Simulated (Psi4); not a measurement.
**CCSD/def2-TZVPPD (core potential) run of AgBr (silver bromide)**

Aim: the energy change on altering one bond length of AgBr (silver bromide) at CCSD/def2-TZVPPD (core potential), from 2 runs. 

The calculation is run with Psi4 1.11.

3 further runs of the same task are left out: 3 set aside as unsound or not needed.

## (1) Starting point

AgBr has 2 atoms, charge 0, and is taken as a singlet. SMILES: `[Br][Ag]`. Geometry: relaxed at PBE0-D4/def2-TZVP.

Bond lengths: Br1–Ag2 2.409 Å.

## (2) A single-point energy at CCSD/def2-TZVPPD (core potential)

Input file input.dat:

```
memory 1600 MB

molecule {
  0 1
  Br
  Ag 1 R2

  R2 = 2.408705
  symmetry c1
  no_reorient
  no_com
}

set {
  basis           def2-TZVPPD
  puream          true
  e_convergence   1e-09
  d_convergence   1e-08
  scf_type        pk
  num_frozen_docc 9
}

energy("ccsd")
```

Command:

```bash
$ psi4 -i input.dat -o output.dat -n 1
```

output.dat, shortened:

```text
[...]
    !!!  WARNING: ECP capability is in beta. Please check occupations closely.  !!!
[...]
  Running in c1 symmetry.
[...]
  Nuclear repulsion =  146.096282066732982
[...]
  Multiplicity = 1
[...]
  Nalpha       = 27
  Nbeta        = 27
[...]
    Number of basis functions: 113
[...]
   @RHF iter   1: -2718.27741535099267   -1.90459e+00   1.14548e-02 DIIS/ADIIS
[...]
   @RHF iter  12: -2718.58974037037660   -5.45697e-12   6.22175e-09 DIIS
[...]
    Orbital Energies [Eh]
    ---------------------
    Doubly Occupied:
       1A   -489.948334     2A    -65.090666     3A    -58.445399
       4A    -58.444887     5A    -58.444887     6A     -9.763254
       7A     -7.372933     8A     -7.370039     9A     -7.370039
      10A     -4.382979    11A     -3.114289    12A     -3.112929
      13A     -3.112929    14A     -3.109548    15A     -3.109548
      16A     -2.839632    17A     -2.837083    18A     -2.837083
      19A     -0.926464    20A     -0.571963    21A     -0.568679
      22A     -0.568679    23A     -0.561552    24A     -0.561552
      25A     -0.376408    26A     -0.357457    27A     -0.357457
[...]
  @RHF Final Energy: -2718.58974037037660
   => Energetics <=
    Nuclear Repulsion Energy =            146.0962820667329822
    One-Electron Energy =               -4138.2587028048146749
    Two-Electron Energy =                1273.5726803677050611
    Total Energy =                      -2718.5897403703766031
[...]
 Multipole Moments:
 ------------------------------------------------------------------------------------
     Multipole            Electronic (a.u.)      Nuclear  (a.u.)        Total (a.u.)
 ------------------------------------------------------------------------------------
 L = 1.  Multiply by 2.5417464519 to convert [e a0] to [Debye]
 Dipole X            :         -0.0000000            0.0000000           -0.0000000
 Dipole Y            :          0.0000000            0.0000000            0.0000000
 Dipole Z            :         57.6945143          -54.9239964            2.7705180
 Magnitude           :                                                    2.7705180
[...]
      * MP2 total energy                      = -2719.525383367713403
[...]
      * CCSD total energy                     = -2719.498064670986878
[...]
```

It took 2 min on 1 thread of Intel Xeon Platinum 8259CL at 2.50GHz (Skylake/Cascade Lake), shared host; peak memory 1.2 GiB.

## (3) The distorted shape, same level

Input file calc.dat:

```
memory 1.6 GB

molecule {
  Br     1.347566    -0.502387     0.674210
  Ag    -1.010500     0.333200    -0.515000
  units angstrom
  symmetry c1
  no_reorient
  no_com
}

set globals {
  basis def2-TZVPPD
  reference rhf
  puream true
  e_convergence 1e-09
  d_convergence 1e-08
  scf_type pk
  num_frozen_docc 9
}

e_tot, wfn = energy("ccsd", return_wfn=True)
```

Command:

```bash
$ psi4 -i calc.dat -o calc.out -n 1
```

calc.out, shortened:

```text
[...]
    !!!  WARNING: ECP capability is in beta. Please check occupations closely.  !!!
[...]
  Running in c1 symmetry.
[...]
  Nuclear repulsion =  127.040727382049738
[...]
  Multiplicity = 1
[...]
  Nalpha       = 27
  Nbeta        = 27
[...]
    Number of basis functions: 113
[...]
   @RHF iter   1: -2718.26426197368255   -2.01097e+00   1.14494e-02 DIIS/ADIIS
[...]
   @RHF iter  13: -2718.58381159171086   -1.00044e-11   3.40135e-09 DIIS
[...]
    Orbital Energies [Eh]
    ---------------------
    Doubly Occupied:
       1A   -489.932558     2A    -65.074399     3A    -58.429212
       4A    -58.428627     5A    -58.428627     6A     -9.746338
       7A     -7.355776     8A     -7.353094     9A     -7.353094
      10A     -4.397401    11A     -3.097212    12A     -3.096012
      13A     -3.096012    14A     -3.092604    15A     -3.092604
      16A     -2.853634    17A     -2.853634    18A     -2.852708
      19A     -0.898274    20A     -0.579061    21A     -0.579061
      22A     -0.578975    23A     -0.578439    24A     -0.578439
      25A     -0.357563    26A     -0.342249    27A     -0.342249
[...]
  @RHF Final Energy: -2718.58381159171086
   => Energetics <=
    Nuclear Repulsion Energy =            127.0407273820497380
    One-Electron Energy =               -4100.5133597037374784
    Two-Electron Energy =                1254.8888207299771693
    Total Energy =                      -2718.5838115917104005
[...]
 Multipole Moments:
 ------------------------------------------------------------------------------------
     Multipole            Electronic (a.u.)      Nuclear  (a.u.)        Total (a.u.)
 ------------------------------------------------------------------------------------
 L = 1.  Multiply by 2.5417464519 to convert [e a0] to [Debye]
 Dipole X            :        -55.7628594           52.8467769           -2.9160825
 Dipole Y            :         22.2979278          -21.2646062            1.0333216
 Dipole Z            :        -27.5721852           26.1015586           -1.4706266
 Magnitude           :                                                    3.4254975
[...]
      * MP2 total energy                      = -2719.506689917543099
[...]
      * CCSD total energy                     = -2719.484085123364366
[...]
```

It took 1.8 min on 1 thread of Intel Xeon Platinum 8259CL at 2.50GHz (Skylake/Cascade Lake), shared host; peak memory 1.2 GiB.

## (4) Results

Level: CCSD/def2-TZVPPD (core potential), 9 core orbitals frozen.

| quantity | value |
| --- | --- |
| first shape: total energy | -2719.49806 Eh |
| first shape: HOMO energy (Hartree–Fock orbitals) | -9.73 eV |
| first shape: LUMO energy (Hartree–Fock orbitals) | -0.51 eV |
| first shape: HOMO–LUMO gap (Hartree–Fock orbitals) | 9.22 eV |
| first shape: correlation energy (9 core orbitals frozen) | -908.3 mEh |
| first shape: T1 diagnostic | 0.016 |
| distorted shape: total energy | -2719.48409 Eh |
| distorted shape: HOMO energy (Hartree–Fock orbitals) | -9.31 eV |
| distorted shape: LUMO energy (Hartree–Fock orbitals) | -0.94 eV |
| distorted shape: HOMO–LUMO gap (Hartree–Fock orbitals) | 8.37 eV |
| distorted shape: correlation energy (9 core orbitals frozen) | -900.3 mEh |
| distorted shape: T1 diagnostic | 0.017 |
| energy change with the Br1–Ag2 bond stretched from 2.409 to 2.770 Å | 0.380 eV |

What this shows: With the Br1–Ag2 bond stretched from 2.409 to 2.770 Å the energy rises by 0.38 eV (36.7 kJ/mol). The first shape isn't relaxed at this level, so the change isn't measured from a minimum.
